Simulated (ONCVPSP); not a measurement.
# Pseudopotential generation for Ni: ONCV, PBE

Aim: build the potential from the settings below, then test how well it stands in for the atom: other configurations, scattering, ghost states and the plane-wave cutoff that it needs.

Program: ONCVPSP 4.0.1.1 (patched build). Reference atom: PBE, scalar-relativistic, spherical and spin-unpolarised. All values are calculated.

**1. Starting point**

Typed settings, in words:

| Quantity | Value |
| --- | --- |
| element | nickel (Ni, Z = 28) |
| type | optimised norm-conserving Vanderbilt (ONCV) |
| frozen core | [Ar] |
| valence charge | 10 |
| reference configuration | 3d8 4s2 |
| partial waves | 4s: rc 1.90 bohr, ncon 4, nbas 8, qcut 3.2 1/bohr, 1 projector; p scattering state at 0.04 Ha: rc 1.90 bohr, ncon 4, nbas 8, qcut 4.5 1/bohr, 2 projectors, debl 0.4 Ha; 3d: rc 1.05 bohr, ncon 5, nbas 9, qcut 16.6 1/bohr, 2 projectors, debl 3 Ha |
| local potential | polynomial inside 0.95 bohr (lpopt 5, dvloc0 0 Ha) |
| core correction | Teter function, fcfact 6, rcfact 1.7 |

The nodes and maxima of the atom's own shells, from an earlier all-electron run, set the scale for the radii.

All-electron outer shells of the reference configuration (PBE, scalar-relativistic, ld1.x):

```csv
shell,level (eV),outermost node (bohr),outermost maximum (bohr)
3p,-71.39,0.27,0.65
3d,-8.87,–,0.63
4s,-5.64,0.92,2.24
4p,-1.22,1.00,3.17
```

**2. Generation**

Ni.dat reads:

```
# ATOM AND REFERENCE CONFIGURATION
# atsym  z   nc   nv     iexc    psfile
  Ni 28.00    5    2        4      upf
#
#   n    l    f
    1    0    2.00
    2    0    2.00
    2    1    6.00
    3    0    2.00
    3    1    6.00
    3    2    8.00
    4    0    2.00
#
# PSEUDOPOTENTIAL AND OPTIMIZATION
# lmax
    2
#
#   l,   rc,      ep,       ncon, nbas, qcut
    0    1.90    0.00    4    8    3.20
    1    1.90    0.04    4    8    4.50
    2    1.05    0.00    5    9   16.60
#
# LOCAL POTENTIAL
# lloc, lpopt,  rc(5),   dvloc0
    4    5    0.95    0.00
#
# VANDERBILT-KLEINMAN-BYLANDER PROJECTORs
# l, nproj, debl
    0    1    1.10
    1    2    0.40
    2    2    3.00
#
# MODEL CORE CHARGE
# icmod, fcfact, rcfact
    3    6.00    1.70
#
# LOG DERIVATIVE ANALYSIS
# epsh1, epsh2, depsh
   -2.00    5.00    0.02
#
# OUTPUT GRID
# rlmax, drl
    6.00    0.01
#
# TEST CONFIGURATIONS
# ncnf
    4
# nvcnf
#   n    l    f
    2
    3    2    8.00
    4    0    1.00
#
    2
    3    2    8.00
    4    0    0.00
#
    2
    3    2    7.00
    4    0    0.00
#
    2
    3    2    8.00
    4    0    1.50
#
```

Run with:

```console
$ oncvpsp.x < Ni.dat > Ni.out
```

The output, Ni.out (without the consistency checks and plot data):

```text
ONCVPSP  (Optimized Norm-Conservinng Vanderbilt PSeudopotential)
scalar-relativistic version 4.0.1.1, modified

#   n    l    f        energy (Ha)
    1    0    2.00    -3.0179302E+02
    2    0    2.00    -3.6081658E+01
    2    1    6.00    -3.1041524E+01
    3    0    2.00    -4.0813551E+00
    3    1    6.00    -2.6234603E+00
    3    2    8.00    -3.2611809E-01
    4    0    2.00    -2.0737762E-01

Reference configufation results
  iterations    31
  all-electron total energy (Ha)   -1.52053716D+03

Begin loop to  construct optimized pseudo wave functions
and semi-local pseudopoentials for all angular momenta

Calculating optimized projector #   1

 for l=   0

    Fraction of norm inside rc  0.207927
    Optimizing pswf for qcut=   3.20 a_B^-1,  ecut=   5.11 Ha
    Residual kinetic energy error=  1.02D-03 Ha

    Energy error per electron        Cutoff
         Ha          eV             Ha
         0.01000     0.27211        3.16
         0.00100     0.02721        5.26
         0.00010     0.00272       18.45
         0.00001     0.00027       41.06

   Wellstate for l =  1  n =  4
     eigenvalue =   0.0400
     asymptotic potential =   0.5400
     half-point radius =  5.0251

   Wellstate for l =  1  n =  5
     eigenvalue =   0.4400
     asymptotic potential =   0.9400
     half-point radius =  6.5521

Calculating optimized projector #   1

 for l=   1

    Fraction of norm inside rc  0.130393
    Optimizing pswf for qcut=   4.50 a_B^-1,  ecut=  10.11 Ha
    Residual kinetic energy error=  2.14D-04 Ha

    Energy error per electron        Cutoff
         Ha          eV             Ha
         0.01000     0.27211        1.12
         0.00100     0.02721        3.72
         0.00010     0.00272       29.06
         0.00001     0.00027       56.37

Calculating optimized projector #   2

 for l=   1

    Fraction of norm inside rc  0.102853
    Optimizing pswf for qcut=   4.50 a_B^-1,  ecut=  10.11 Ha
    Residual kinetic energy error=  7.91D-04 Ha

    Energy error per electron        Cutoff
         Ha          eV             Ha
         0.01000     0.27211        1.92
         0.00100     0.02721        9.21
         0.00010     0.00272       55.87
         0.00001     0.00027       76.14

   Wellstate for l =  2  n =  5
     eigenvalue =   2.6739
     asymptotic potential =   3.1739
     half-point radius =  2.9996

Calculating optimized projector #   1

 for l=   2

    Fraction of norm inside rc  0.635555
    Optimizing pswf for qcut=  16.62 a_B^-1,  ecut= 138.04 Ha
    Residual kinetic energy error=  1.21D-06 Ha

    Energy error per electron        Cutoff
         Ha          eV             Ha
         0.01000     0.27211       85.01
         0.00100     0.02721      102.37
         0.00010     0.00272      116.25
         0.00001     0.00027      127.18

Calculating optimized projector #   2

 for l=   2

    Fraction of norm inside rc  0.060810
    Optimizing pswf for qcut=  16.62 a_B^-1,  ecut= 138.04 Ha
    Residual kinetic energy error=  1.50D-06 Ha

    Energy error per electron        Cutoff
         Ha          eV             Ha
         0.01000     0.27211       77.54
         0.00100     0.02721       99.01
         0.00010     0.00272      115.49
         0.00001     0.00027      127.96

Construct Vanderbilt / Kleinmman-Bylander projectors

B matrix Hermiticity error, ll=   1
   1   2    9.4778E-06

  Orthonormal projector coefficients -1.2879E+01  2.7103E+00

B matrix Hermiticity error, ll=   2
   1   2   -3.3475E-04

  Orthonormal projector coefficients -1.8538E+01 -4.5134E+00

Model core correction analysis
  based on d2Exc/dn_idn_j

d2excae - all-electron derivatives

   -2.657990D-02   -6.554948D-03
   -6.553522D-03   -3.205955D-02

d2excps - pseudofunction derivatives with no core correction

   -4.657980D-02   -7.100452D-03
   -7.098586D-03   -3.311692D-02

rms 2nd derivative error    1.002134E-02

rmatch, rhocmatch    1.0387    4.9199

Teter function model core charge with specified parameters

d2excps - pseudofunction derivatives with core correction

   -2.839856D-02   -4.903936D-03
   -4.903727D-03   -2.776305D-02

rms 2nd derivative error    2.608404E-03

Pseudoatom total energy  -38.949080

Diagnostic tests using Vanderbilt-Kleinman-Bylander pseudopotentials
  1 or more projectors used as specified by nproj input data

   l    rcore       rmatch      e in        delta e   norm test  slope test

   0   1.9006610   1.9583692  -0.2073776  -0.0000003   1.0000010   0.9999947

   1   1.9006610   1.9583692   0.0400000   0.0000034   1.0001033   1.0001033
   1   1.9006610   1.9583692   0.4400000   0.0000057   1.0000833   1.0000833

   2   1.0512465   1.0831647  -0.3261181  -0.0000050   1.0001276   1.0001333
   2   1.0512465   1.0831647   2.6738819   0.0000163   1.0003782   1.0003782

 Testing for bound ghosts
   n   l    E NL Schr. Eq   E Basis Diag.   E Cutoff

       0                       -5.352498     51.46  WARNING - GHOST(-)
   1   0       -0.207378       -0.191801     51.46

       1                       -1.911517     82.92  WARNING - GHOST(-)
   2   1       -0.045016        0.017292     82.92

   3   2       -0.326123       -0.310694    400.81

 Testing for highly-localized positive-energy ghosts
       l    <radius>/rc     E Basis Diag.   E Cutoff

Test configuration 0

   n   l     f        eae           eps        diff
   1   0  2.0000 -301.79302479
   2   0  2.0000  -36.08165790
   2   1  6.0000  -31.04152425
   3   0  2.0000   -4.08135507
   3   1  6.0000   -2.62346029
   3   2  8.0000   -0.32611809   -0.32612313   -5.04D-06
   4   0  2.0000   -0.20737762   -0.20737796   -3.34D-07

    Total energies and differences
      AE_ref= -1.52053716D+03  AE_tst= -1.52053716D+03  dif=  0.00D+00
      PS_ref= -3.89490800D+01  PS_tst= -3.89490800D+01  dif=  1.14D-13
      PSP excitation error= -1.14D-13

Test configuration 1

   n   l     f        eae           eps        diff
   1   0  2.0000 -302.12970706
   2   0  2.0000  -36.41105929
   2   1  6.0000  -31.37153017
   3   0  2.0000   -4.41610021
   3   1  6.0000   -2.95872329
   3   2  8.0000   -0.65871516   -0.65907003   -3.55D-04
   4   0  1.0000   -0.48450941   -0.48990677   -5.40D-03

    Total energies and differences
      AE_ref= -1.52053716D+03  AE_tst= -1.52019455D+03  dif=  3.43D-01
      PS_ref= -3.89490800D+01  PS_tst= -3.86044148D+01  dif=  3.45D-01
      PSP excitation error= -2.05D-03

Test configuration 2

   n   l     f        eae           eps        diff
   1   0  2.0000 -302.52322818
   2   0  2.0000  -36.79354193
   2   1  6.0000  -31.75492161
   3   0  2.0000   -4.80484065
   3   1  6.0000   -3.34774717
   3   2  8.0000   -1.04241554   -1.04838437   -5.97D-03

    Total energies and differences
      AE_ref= -1.52053716D+03  AE_tst= -1.51955692D+03  dif=  9.80D-01
      PS_ref= -3.89490800D+01  PS_tst= -3.79545645D+01  dif=  9.95D-01
      PSP excitation error= -1.43D-02

Test configuration 3

   n   l     f        eae           eps        diff
   1   0  2.0000 -303.27509033
   2   0  2.0000  -37.56643301
   2   1  6.0000  -32.52586860
   3   0  2.0000   -5.53382286
   3   1  6.0000   -4.06840434
   3   2  7.0000   -1.72953876   -1.75528554   -2.57D-02

    Total energies and differences
      AE_ref= -1.52053716D+03  AE_tst= -1.51818005D+03  dif=  2.36D+00
      PS_ref= -3.89490800D+01  PS_tst= -3.65631004D+01  dif=  2.39D+00
      PSP excitation error= -2.89D-02

Test configuration 4

   n   l     f        eae           eps        diff
   1   0  2.0000 -301.95350152
   2   0  2.0000  -36.23898583
   2   1  6.0000  -31.19911405
   3   0  2.0000   -4.24116771
   3   1  6.0000   -2.78353823
   3   2  8.0000   -0.48517098   -0.48483072    3.40D-04
   4   0  1.5000   -0.34100907   -0.34268717   -1.68D-03

    Total energies and differences
      AE_ref= -1.52053716D+03  AE_tst= -1.52040054D+03  dif=  1.37D-01
      PS_ref= -3.89490800D+01  PS_tst= -3.88120891D+01  dif=  1.37D-01
      PSP excitation error= -3.67D-04
```

It took 4.8 s on 1 thread of Neoverse-N1, shared host.

All-electron and pseudo partial waves u(r) = r·R(r), from the program's wave files:

```tsv
r (bohr)	3d AE	3d PS	4s AE	4s PS
0.095	0.0841	0.0258	0.0732	0.0077
0.190	0.3313	0.1747	0.1566	0.0162
0.285	0.5955	0.4536	0.0135	0.0265
0.380	0.7959	0.7544	-0.1524	0.0398
0.475	0.9185	0.9599	-0.2519	0.0574
0.570	0.9736	1.0337	-0.2739	0.0801
0.665	0.9795	1.0167	-0.2359	0.1080
0.760	0.9535	0.9660	-0.1606	0.1407
0.855	0.9090	0.9108	-0.0664	0.1774
0.950	0.8550	0.8549	0.0340	0.2176
1.045	0.7970	0.7969	0.1324	0.2609
1.140	0.7387	0.7386	0.2241	0.3069
1.235	0.6821	0.6820	0.3067	0.3551
1.330	0.6283	0.6283	0.3790	0.4042
1.425	0.5779	0.5779	0.4411	0.4524
1.520	0.5311	0.5311	0.4932	0.4973
1.615	0.4879	0.4879	0.5360	0.5372
1.710	0.4482	0.4481	0.5705	0.5707
1.805	0.4117	0.4117	0.5973	0.5973
1.900	0.3784	0.3783	0.6173	0.6173
1.995	0.3478	0.3477	0.6313	0.6313
2.090	0.3198	0.3197	0.6401	0.6401
2.185	0.2941	0.2941	0.6443	0.6443
2.280	0.2707	0.2706	0.6444	0.6444
2.375	0.2491	0.2491	0.6412	0.6412
2.470	0.2294	0.2293	0.6349	0.6349
```

Densities times 4π (e/bohr³); a dash where the program caps the true core:

```tsv
r (bohr)	pseudo valence	true core	model core
0.095	0.6017	–	29.25
0.285	20.28	–	27.18
0.475	32.7	47.43	23.45
0.665	18.76	28.2	18.73
0.855	9.166	12.51	13.82
1.045	4.777	4.76	9.357
1.235	2.605	1.71	5.776
1.425	1.517	0.6028	3.215
1.615	0.9516	0.2124	1.589
1.805	0.6352	0.07513	0.6793
1.995	0.4434	0.02684	0.2412
2.185	0.3188	0.009689	0.0656
2.375	0.2338	0.003531	0.01114
```

**3. Transferability, from the output's test configurations**

The tests as a table, with energies relative to 3d8 4s2.

```csv
valence configuration,charge,ΔE all-electron (eV),error AE − PS (meV)
3d8 4s1,+1,9.323,-56
3d8 4s0,+2,26.673,-389
3d7 4s0,+3,64.139,-786
3d8 4s1.5,+0.5,3.718,-10.0
```

**4. Scattering by logarithmic derivatives**

Taken from the files of the generation run. The phase is arctan(r·R′/R) of the radial function R, unwrapped, with energies in Ha. A pole is an energy at which the radial function vanishes at the test radius. The pseudo phase is shifted by a multiple of π to meet the all-electron one at the reference energy. Levels narrower than the energy grid can be missing from the poles. The last column is the largest difference on the grid between −0.5 and +0.5 Ha.

| channel | radius (bohr) | reference (Ha) | poles AE | poles PS | window around the reference with phases within 0.05 rad (Ha) | largest difference near zero (rad) |
| --- | --- | --- | --- | --- | --- | --- |
| s | 1.92 | -0.21 | 2.32 | 1.87 | below 1.8 | 0.009 |
| p | 1.92 | 0.04 | 3.04 | -1.89, 3.09 | -1.7 to 4.4 | 0.000 |
| d | 1.06 | -0.33 | 1.58 | 1.58 | the whole range | 0.000 |

Phases (rad) along the scan:

```tsv
E (Ha)	s AE	s PS	p AE	p PS
-1.98	1.144	1.130	1.266	3.622
-1.62	1.056	1.043	1.201	1.239
-1.26	0.914	0.901	1.123	1.132
-0.90	0.656	0.643	1.009	1.012
-0.54	0.161	0.155	0.820	0.821
-0.18	-0.508	-0.508	0.466	0.466
0.18	-0.964	-0.969	-0.144	-0.144
0.54	-1.202	-1.214	-0.737	-0.737
0.90	-1.337	-1.356	-1.074	-1.074
1.26	-1.423	-1.450	-1.255	-1.254
1.62	-1.484	-1.524	-1.363	-1.362
1.98	-1.532	-1.591	-1.437	-1.435
2.34	-1.573	-1.665	-1.491	-1.488
2.70	-1.610	-1.772	-1.535	-1.531
3.06	-1.647	-2.003	-1.572	-1.568
3.42	-1.686	-2.935	-1.607	-1.603
3.78	-1.732	-4.142	-1.643	-1.641
4.14	-1.793	-4.429	-1.681	-1.692
4.50	-1.882	-4.540	-1.727	-1.801
4.86	-2.035	-4.601	-1.788	-3.155
```

**5. Convergence and ghost test**

Read off the output, the cutoffs (Ha) at which the residual kinetic energy of the hardest occupied pseudo-wave falls to 1 and 0.1 mHa per electron: 102 Ha and 116 Ha.

The program's own ghost test: GHOST(-) flagged for s at -145.6 eV, p at -52.0 eV; no localised positive-energy state flagged.

Cutoff (Ha) at which the first wave of each channel reaches a given error (Ha per electron):

```tsv
error	s	p	d
1.0e-02	3.2	1.1	85.0
3.2e-03	4.1	1.7	93.8
1.0e-03	5.3	3.7	102.4
3.2e-04	8.9	5.9	109.5
1.0e-04	18.5	29.1	116.2
3.2e-05	33.9	50.6	122.1
1.0e-05	41.1	56.4	127.2
```

**6. Results**

| quantity | value |
| --- | --- |
| cutoffs for 1 and 0.1 mHa per electron, occupied waves | 102 Ha and 116 Ha |
| bound ghosts | s at -145.65 eV, p at -52.02 eV |
| GHOST(+) flags | none at low energy |
| largest test error (AE − PS) | -786 meV, for 3d7 4s0 |
| largest phase difference near zero energy, channels read | 0.009 rad |
| rms error of d²Exc/dn², without and with the model core | 10.02 and 2.61 mHa |

What this shows: It has a bound ghost (s, p), a state that the atom doesn't have, and that rules the file out. The worst unpolarised test, 3d7 4s0, is off by 786 meV on 64.1 eV; by total energies transferability rates as poor. That test lies far up in energy; among those under 40 eV, nearer to bonding, the largest error is 389 meV. It counts as very hard, with 102 Ha needed at the looser tolerance. At the looser tolerance the 3d wave is the slowest; 4s needs 5 Ha. Near zero energy the phases of the channels with partial waves agree within 0.009 rad. The pseudo curves have a pole with no partner nearby in the atom's: p at -1.89 Ha.
